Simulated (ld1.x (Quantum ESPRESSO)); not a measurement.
**Thulium: generating and testing a PAW potential**

Aim: build the potential from the settings below, then test how well it stands in for the atom: other configurations, scattering, ghost states and the plane-wave cutoff that it needs.

Program: ld1.x (Quantum ESPRESSO) 7.5. Reference atom: PBE, scalar-relativistic, spherical and spin-unpolarised. All values are calculated.

### 1 The atom and the settings

Typed settings, in words:

| Quantity | Value |
| --- | --- |
| element | thulium (Tm, Z = 69) |
| type | PAW |
| frozen core | [Xe] |
| valence charge | 15 |
| reference configuration | 4f13 5d0 6s0 6p0 (charge +2) |
| partial waves | 6s (bound, empty): rcut 3.05, rcutus 3.50 bohr; 6s channel at -0.65 Ry: rcut 3.05, rcutus 3.50 bohr; 6p (bound, empty): rcut 2.65, rcutus 3.40 bohr; 6p channel at 4.15 Ry: rcut 2.65, rcutus 3.40 bohr; 5d (bound, empty): rcut 2.50, rcutus 2.85 bohr; 5d channel at 4.2 Ry: rcut 2.50, rcutus 2.85 bohr; 4f (bound): rcut 0.55, rcutus 0.75 bohr; 4f channel at 0.4 Ry: rcut 0.55, rcutus 0.75 bohr |
| local potential | all-electron potential smoothed inside 1.25 bohr (lloc = -1) |
| core correction | not asked for |
| augmentation charge | BESSEL, radius 0.40 bohr |

The outer shells as boxes (Hund's rule for the drawing; the calculation is spin-unpolarised):

```
[Xe] core
4f [↑↓][↑↓][↑↓][↑↓][↑↓][↑↓][↑ ]
5d [  ][  ][  ][  ][  ]
6s [  ]
6p [  ][  ][  ]
```

The nodes and maxima of the atom's own shells, from an earlier all-electron run, set the scale for the radii.

All-electron outer shells of the reference configuration (PBE, scalar-relativistic, ld1.x):

| shell | level (eV) | outermost node (bohr) | outermost maximum (bohr) |
| --- | --- | --- | --- |
| 5s | -68.01 | 0.59 | 1.10 |
| 5p | -41.46 | 0.63 | 1.26 |
| 4f | -17.55 | – | 0.50 |
| 6s | -15.07 | 1.47 | 2.94 |
| 5d | -13.43 | 0.72 | 1.87 |
| 6p | -10.37 | 1.77 | 3.64 |

### 2 The generation run

File Tm.in:

```
 &input
   title='Tm', zed=69., rel=1, dft='PBE', iswitch=3,
   config='[Xe] 4f13 5d0 6s0 6p0',
   nld=4, rlderiv=3.80, eminld=-3.0, emaxld=5.0, deld=0.02
 /
 &inputp
   pseudotype=3, lpaw=.true., tm=.true., lloc=-1, rcloc=1.25,
   nlcc=.false.,
   which_augfun='BESSEL', rmatch_augfun=0.40,
   file_pseudopw='Tm.UPF', file_wfcaegen='ae.wfc', file_wfcncgen='nc.wfc', file_beta='beta', file_chi='chi', file_wfcusgen='us.wfc'
 /
8
6S  1  0   0.00   0.00  3.05  3.50  0.0
6S  1  0   0.00  -0.65  3.05  3.50  0.0
6P  2  1   0.00   0.00  2.65  3.40  0.0
6P  2  1   0.00   4.15  2.65  3.40  0.0
5D  3  2   0.00   0.00  2.50  2.85  0.0
5D  3  2   0.00   4.20  2.50  2.85  0.0
4F  4  3  13.00   0.00  0.55  0.75  0.0
4F  4  3   0.00   0.40  0.55  0.75  0.0
 &test
   configts(1)='4f13 5d0 6s0 6p0'
 /
```

The run is started by

```sh
$ ld1.x < Tm.in > Tm.out
```

What the program wrote to Tm.out (without the banner and most projector matrices):

```text
     Program LD1 v.7.5
     --------------------------- All-electron run ----------------------------

     Tm
     scalar relativistic calculation

     atomic number is 69.00
     dft =PBE   lsd =0 sic =0 latt =0  beta=0.20 tr2=1.0E-14
     Exchange-correlation= PBE
                           (   1   4   3   4   0   0   0)
     mesh =1269 r(mesh) = 101.07810 a.u. xmin = -7.00 dx = 0.01250
     1 Ry =  13.60569312 eV, c = 137.03599908

     n l     nl                  e(Ry)          e(Ha)          e(eV)
     1 0     1S 1( 2.00)     -4358.9405     -2179.4703    -59306.4073
     2 0     2S 1( 2.00)      -736.2955      -368.1477    -10017.8103
     2 1     2P 1( 6.00)      -650.1630      -325.0815     -8845.9188
     3 0     3S 1( 2.00)      -166.2954       -83.1477     -2262.5636
     3 1     3P 1( 6.00)      -140.2184       -70.1092     -1907.7681
     4 0     4S 1( 2.00)       -33.6083       -16.8042      -457.2644
     4 1     4P 1( 6.00)       -25.0427       -12.5214      -340.7234
     3 2     3D 1(10.00)      -108.0494       -54.0247     -1470.0873
     5 0     5S 1( 2.00)        -4.9984        -2.4992       -68.0069
     5 1     5P 1( 6.00)        -3.0474        -1.5237       -41.4614
     4 2     4D 1(10.00)       -13.6738        -6.8369      -186.0421
     4 3     4F 1(13.00)        -1.2902        -0.6451       -17.5541
     5 2     5D 1( 0.00)        -0.9872        -0.4936       -13.4312
     6 0     6S 1( 0.00)        -1.1075        -0.5538       -15.0684
     6 1     6P 1( 0.00)        -0.7624        -0.3812       -10.3735

     final scf error:  7.9E-15 reached in  35 iterations

     Etot =  -27133.583487 Ry,  -13566.791744 Ha, -369171.210254 eV

     Ekin =   29496.611011 Ry,   14748.305505 Ha,  401321.837583 eV
     Encl =  -66624.344835 Ry,  -33312.172418 Ha, -906470.390352 eV
     Eh   =   10563.839660 Ry,    5281.919830 Ha,  143728.360615 eV
     Exc  =    -569.689323 Ry,    -284.844661 Ha,   -7751.018100 eV

     normalization and overlap integrals

     s(1S/1S) =  1.000000  <r> =   0.0200  <r2> =    0.0005  r(max) =   0.0126
     s(2S/2S) =  1.000000  <r> =   0.0849  <r2> =    0.0085  r(max) =   0.0718
     s(2P/2P) =  1.000000  <r> =   0.0754  <r2> =    0.0069  r(max) =   0.0588
     s(3S/3S) =  1.000000  <r> =   0.2209  <r2> =    0.0558  r(max) =   0.2026
     s(3P/3P) =  1.000000  <r> =   0.2203  <r2> =    0.0562  r(max) =   0.2001
     s(4S/4S) =  1.000000  <r> =   0.4978  <r2> =    0.2798  r(max) =   0.4623
     s(4P/4P) =  1.000000  <r> =   0.5285  <r2> =    0.3179  r(max) =   0.4860
     s(3D/3D) =  1.000000  <r> =   0.1999  <r2> =    0.0469  r(max) =   0.1638
     s(5S/5S) =  1.000000  <r> =   1.2293  <r2> =    1.7028  r(max) =   1.0952
     s(5P/5P) =  1.000000  <r> =   1.4625  <r2> =    2.4355  r(max) =   1.2566
     s(4D/4D) =  1.000000  <r> =   0.5718  <r2> =    0.3798  r(max) =   0.4983
     s(4F/4F) =  1.000000  <r> =   0.7995  <r2> =    0.8750  r(max) =   0.4983
     s(5D/5D) =  1.000000  <r> =   2.4329  <r2> =    6.9864  r(max) =   1.8746
     s(6S/6S) =  1.000000  <r> =   3.2641  <r2> =   11.9114  r(max) =   2.9400
     s(6P/6P) =  1.000000  <r> =   4.0560  <r2> =   18.4404  r(max) =   3.6360

     ------------------------ End of All-electron run ------------------------

     --------------------- Generating PAW atomic setup --------------------

      Generating local potential from pseudized AE potential:
      Matching radius rcloc =   1.2500

      Local pseudo, rcloc= 1.241 Estimated cut-off energy=    15.79 Ry

      Computing core charge for PAW:

       r > 0.64 : true rho core
       r < 0.64 : rho core = a sin(br)/r    a=  79.37  b=   3.94

      Integrated core pseudo-charge :  26.24
      Wfc-us  6S rcutus= 3.459  Estimated cut-off energy=     4.00 Ry
      Wfc-us  6S rcutus= 3.459  Estimated cut-off energy=     5.02 Ry
      Wfc-us  6P rcutus= 3.373  Estimated cut-off energy=     6.42 Ry
      Wfc-us  6P rcutus= 3.373  Estimated cut-off energy=     7.28 Ry
      Wfc-us  5D rcutus= 2.832  Estimated cut-off energy=    14.38 Ry
      Wfc-us  5D rcutus= 2.832  Estimated cut-off energy=    17.77 Ry
      Wfc-us  4F rcutus= 0.753  Estimated cut-off energy=   274.70 Ry
      Wfc-us  4F rcutus= 0.753  Estimated cut-off energy=   282.14 Ry

     Required augmentation: BESSEL   radius:    0.400000
     Suggested rho cutoff for augmentation: 952.46 Ry

     Estimated PAW energy = -732.790639 Ryd

     The PAW screened D coefficients
     2.59088     1.99017     0.00000     0.00000     0.00000     0.00000
     0.00000     0.00000
     1.99017     1.53379     0.00000     0.00000     0.00000     0.00000
     0.00000     0.00000
     0.00000     0.00000     0.27301     1.05075     0.00000     0.00000
     0.00000     0.00000
     0.00000     0.00000     1.05075     5.10511     0.00000     0.00000
     0.00000     0.00000
     0.00000     0.00000     0.00000     0.00000    -0.03202    -0.04447
     0.00000     0.00000
     0.00000     0.00000     0.00000     0.00000    -0.04447     0.64399
     0.00000     0.00000
     0.00000     0.00000     0.00000     0.00000     0.00000     0.00000
   -12.42674    -8.08133
     0.00000     0.00000     0.00000     0.00000     0.00000     0.00000
    -8.08133    -5.25875

     The PAW descreened D coefficients (US)
   -17.39071   -13.06757     0.00000     0.00000     0.00000     0.00000
     0.00000     0.00000
   -13.06757    -9.83534     0.00000     0.00000     0.00000     0.00000
     0.00000     0.00000
     0.00000     0.00000    -0.70440   -10.04179     0.00000     0.00000
     0.00000     0.00000
     0.00000     0.00000   -10.04179   -57.97464     0.00000     0.00000
     0.00000     0.00000
     0.00000     0.00000     0.00000     0.00000     7.95608    10.98618
     0.00000     0.00000
     0.00000     0.00000     0.00000     0.00000    10.98618     4.92447
     0.00000     0.00000
     0.00000     0.00000     0.00000     0.00000     0.00000     0.00000
    -2.83982    -1.60414
     0.00000     0.00000     0.00000     0.00000     0.00000     0.00000
    -1.60414    -0.05557

     ------------------- End of pseudopotential generation -------------------

     [... the all-electron block is printed once more ...]


     Computing logarithmic derivative in   3.79872
     Computing logarithmic derivative in   3.79872
     Computing the partial wave expansion
     R is outside the sphere for l=    0 j= 0.00
     R is outside the sphere for l=    0 j= 0.00
     R is outside the sphere for l=    1 j= 0.00
     R is outside the sphere for l=    1 j= 0.00
     R is outside the sphere for l=    2 j= 0.00
     R is outside the sphere for l=    2 j= 0.00
     R is outside the sphere for l=    3 j= 0.00
     R is outside the sphere for l=    3 j= 0.00

     ---------------------- Testing the pseudopotential ----------------------

     Tm
     scalar relativistic calculation

     atomic number is 69.00   valence charge is 15.00
     dft = SLA  PW   PBX  PBC   lsd =0 sic =0 latt =0  beta=0.20 tr2=1.0E-14
     mesh =1269 r(mesh) = 101.07810 xmin = -7.00 dx = 0.01250

     n l     nl             e AE (Ry)        e PS (Ry)    De AE-PS (Ry)
     4 3     4F   1(13.00)       -1.29020       -1.29021        0.00001
     3 2     5D   1( 0.00)       -0.98717       -0.98719        0.00001
     1 0     6S   1( 0.00)       -1.10751       -1.10753        0.00002
     2 1     6P   1( 0.00)       -0.76244       -0.76251        0.00007

     eps = 3.7E-16  iter =  7

     Etot =  -27133.583487 Ry,  -13566.791744 Ha, -369171.210254 eV
     Etotps =  -732.790603 Ry,    -366.395302 Ha,   -9970.124070 eV

     Ekin =     650.726592 Ry,     325.363296 Ha,    8853.586317 eV
     Encl =   -1014.495028 Ry,    -507.247514 Ha,  -13802.908029 eV
     Ehrt =     200.667000 Ry,     100.333500 Ha,    2730.213625 eV
     Ecxc =    -569.689167 Ry,    -284.844584 Ha,   -7751.015983 eV

     ---------------------- End of pseudopotential test ----------------------
```

Wall time 1.6 s (1 thread of Neoverse-V1, shared host). This counts the later configuration tests of the new file too.

Partial waves on a coarse radial grid (AE all-electron, PS pseudo):

| r (bohr) | 5d AE | 5d PS | 4f AE | 4f PS |
| --- | --- | --- | --- | --- |
| 0.175 | 0.1253 | 0.0018 | 0.3993 | 0.0585 |
| 0.350 | -0.2206 | 0.0141 | 1.0055 | 0.5325 |
| 0.525 | -0.2246 | 0.0450 | 1.1324 | 1.0470 |
| 0.700 | -0.0205 | 0.0987 | 1.0169 | 1.0177 |
| 0.875 | 0.2033 | 0.1743 | 0.8503 | 0.8503 |
| 1.050 | 0.3841 | 0.2662 | 0.6964 | 0.6964 |
| 1.225 | 0.5132 | 0.3654 | 0.5681 | 0.5681 |
| 1.400 | 0.5972 | 0.4609 | 0.4646 | 0.4646 |
| 1.575 | 0.6461 | 0.5427 | 0.3816 | 0.3816 |
| 1.750 | 0.6686 | 0.6029 | 0.3151 | 0.3151 |
| 1.925 | 0.6719 | 0.6381 | 0.2614 | 0.2614 |
| 2.100 | 0.6614 | 0.6487 | 0.2179 | 0.2179 |
| 2.275 | 0.6414 | 0.6390 | 0.1824 | 0.1824 |
| 2.450 | 0.6149 | 0.6155 | 0.1532 | 0.1532 |
| 2.625 | 0.5842 | 0.5845 | 0.1292 | 0.1292 |
| 2.800 | 0.5507 | 0.5507 | 0.1092 | 0.1092 |
| 2.975 | 0.5156 | 0.5156 | 0.0925 | 0.0925 |
| 3.150 | 0.4798 | 0.4798 | 0.0785 | 0.0785 |
| 3.325 | 0.4439 | 0.4439 | 0.0666 | 0.0666 |
| 3.500 | 0.4085 | 0.4085 | 0.0565 | 0.0565 |
| 3.675 | 0.3741 | 0.3741 | 0.0480 | 0.0480 |
| 3.850 | 0.3411 | 0.3411 | 0.0407 | 0.0407 |
| 4.025 | 0.3098 | 0.3098 | 0.0346 | 0.0346 |
| 4.200 | 0.2803 | 0.2803 | 0.0293 | 0.0293 |
| 4.375 | 0.2528 | 0.2528 | 0.0249 | 0.0249 |
| 4.550 | 0.2274 | 0.2274 | 0.0211 | 0.0211 |

### 3 Transferability test

File Tm.test.in:

```
 &input
   title='Tm', zed=69., rel=1, dft='PBE', iswitch=2,
   config='[Xe] 4f13 5d0 6s0 6p0'
 /
 &test
   file_pseudo='Tm.UPF', nconf=8,
   configts(1)='4f13 5d0 6s0 6p0',
   configts(2)='4f13 5d0 6s2 6p0',
   configts(3)='4f13 5d0 6s1 6p0',
   configts(4)='4f12 5d0 6s0 6p0',
   configts(5)='4f13 5d0 6s0 6p1',
   configts(6)='4f13 5d0 6s0 6p2',
   configts(7)='4f11 5d0 6s0 6p0',
   configts(8)='4f13 5d0 6s1.5 6p0'
 /
```

The run is started by

```sh
$ ld1.x < Tm.test.in > Tm.test.out
```

Tm.test.out, the pseudopotential blocks:

```text
     ---------------------- Testing the pseudopotential ----------------------

     Tm
     scalar relativistic calculation

     atomic number is 69.00   valence charge is 15.00
     dft =SLA  PW   PBX  PBC   lsd =0 sic =0 latt =0  beta=0.20 tr2=1.0E-14
     mesh =1269 r(mesh) = 101.07810 xmin = -7.00 dx = 0.01250

     n l     nl             e AE (Ry)        e PS (Ry)    De AE-PS (Ry)
     4 3     4F   1(13.00)       -1.29020       -1.29021        0.00001
     3 2     5D   1( 0.00)       -0.98717       -0.98719        0.00001
     1 0     6S   1( 0.00)       -1.10751       -1.10753        0.00002
     2 1     6P   1( 0.00)       -0.76244       -0.76251        0.00007

     eps = 2.2E-16  iter =  7

     Etot =  -27133.583487 Ry,  -13566.791744 Ha, -369171.210254 eV
     Etotps =  -732.790603 Ry,    -366.395302 Ha,   -9970.124070 eV

     Ekin =     650.726592 Ry,     325.363296 Ha,    8853.586318 eV
     Encl =   -1014.495028 Ry,    -507.247514 Ha,  -13802.908030 eV
     Ehrt =     200.667000 Ry,     100.333500 Ha,    2730.213625 eV
     Ecxc =    -569.689167 Ry,    -284.844584 Ha,   -7751.015983 eV

     ---------------------- End of pseudopotential test ----------------------
```

7 tests gave no usable energy difference (4f13 5d0 6s2 6p0; 4f13 5d0 6s1 6p0; 4f12 5d0 6s0 6p0; 4f13 5d0 6s0 6p1; others); the test run stopped with "negative rho".

### 4 Logarithmic derivatives

Taken from the files of the generation run. The phase is arctan(r·u′/u) with u = r·R, unwrapped, with energies in Ry. A pole is an energy at which the radial function vanishes at the test radius. The pseudo phase is shifted by a multiple of π to meet the all-electron one at the reference energy. Levels narrower than the energy grid can be missing from the poles. Left out: s, p, where the overlap operator is not positive , so their phases aren't trusted. The last column is the largest difference on the grid between −1 and +1 Ry.

```tsv
channel	radius (bohr)	reference (Ry)	poles AE	poles PS	window around the reference with phases within 0.05 rad (Ry)	largest difference near zero (rad)
d	3.80	-0.99	-0.79, 2.01	-0.79, 1.98	below 0.2	0.104
f	3.80	-1.29	-1.29, 1.16, 4.50	-1.29, 1.16, 4.50	the whole range	0.000
```

Phases (rad) along the scan:

| E (Ry) | d AE | d PS | f AE | f PS |
| --- | --- | --- | --- | --- |
| -3.00 | 1.390 | 1.389 | 1.409 | 1.409 |
| -2.52 | 1.363 | 1.363 | 1.392 | 1.392 |
| -2.04 | 1.319 | 1.319 | 1.368 | 1.368 |
| -1.56 | 1.214 | 1.214 | 1.330 | 1.330 |
| -1.08 | -0.244 | -0.246 | -1.855 | -1.855 |
| -0.60 | -1.704 | -1.706 | -1.989 | -1.989 |
| -0.12 | -1.956 | -1.966 | -2.510 | -2.510 |
| 0.36 | -2.934 | -3.039 | -4.223 | -4.223 |
| 0.84 | -4.343 | -4.369 | -4.615 | -4.615 |
| 1.32 | -4.587 | -4.596 | -4.752 | -4.752 |
| 1.80 | -4.683 | -4.688 | -4.870 | -4.870 |
| 2.28 | -4.745 | -4.749 | -5.137 | -5.137 |
| 2.76 | -4.805 | -4.809 | -6.969 | -6.970 |
| 3.24 | -4.891 | -4.894 | -7.634 | -7.634 |
| 3.72 | -5.108 | -5.112 | -7.763 | -7.763 |
| 4.20 | -6.610 | -6.610 | -7.825 | -7.825 |
| 4.68 | -7.560 | -7.563 | -7.870 | -7.870 |

### 5 Cutoff and ghost test in a Bessel basis

A separate test, outside the generator: the pseudo-atom's Hamiltonian at the reference potential is diagonalised in spherical Bessel functions j_l(qr) that vanish at 20 bohr, with q² up to the cutoff.

No cutoffs are read. The overlap operator is not positive in s, p (lowest eigenvalue -0.622), so the test is not defined there. The ghost test is not conclusive.

### 6 What came out

```
                                                quantity                        value
                                                 cutoffs               not determined
                                            bound ghosts               not determined
                                     configuration tests  no usable energy difference
largest phase difference near zero energy, channels read                    0.104 rad
         lowest eigenvalue of the overlap (Bessel basis)                   -0.622 (s)
```

In words: The overlap operator is not positive definite in s, p, so a plane-wave run would break down once the basis is large enough. The test run broke off, so later configurations gave nothing; no test gave an energy difference. No cutoffs are read. Ghosts could not be judged. Near zero energy the largest phase difference among the channels read is 0.10 rad, in the d channel.
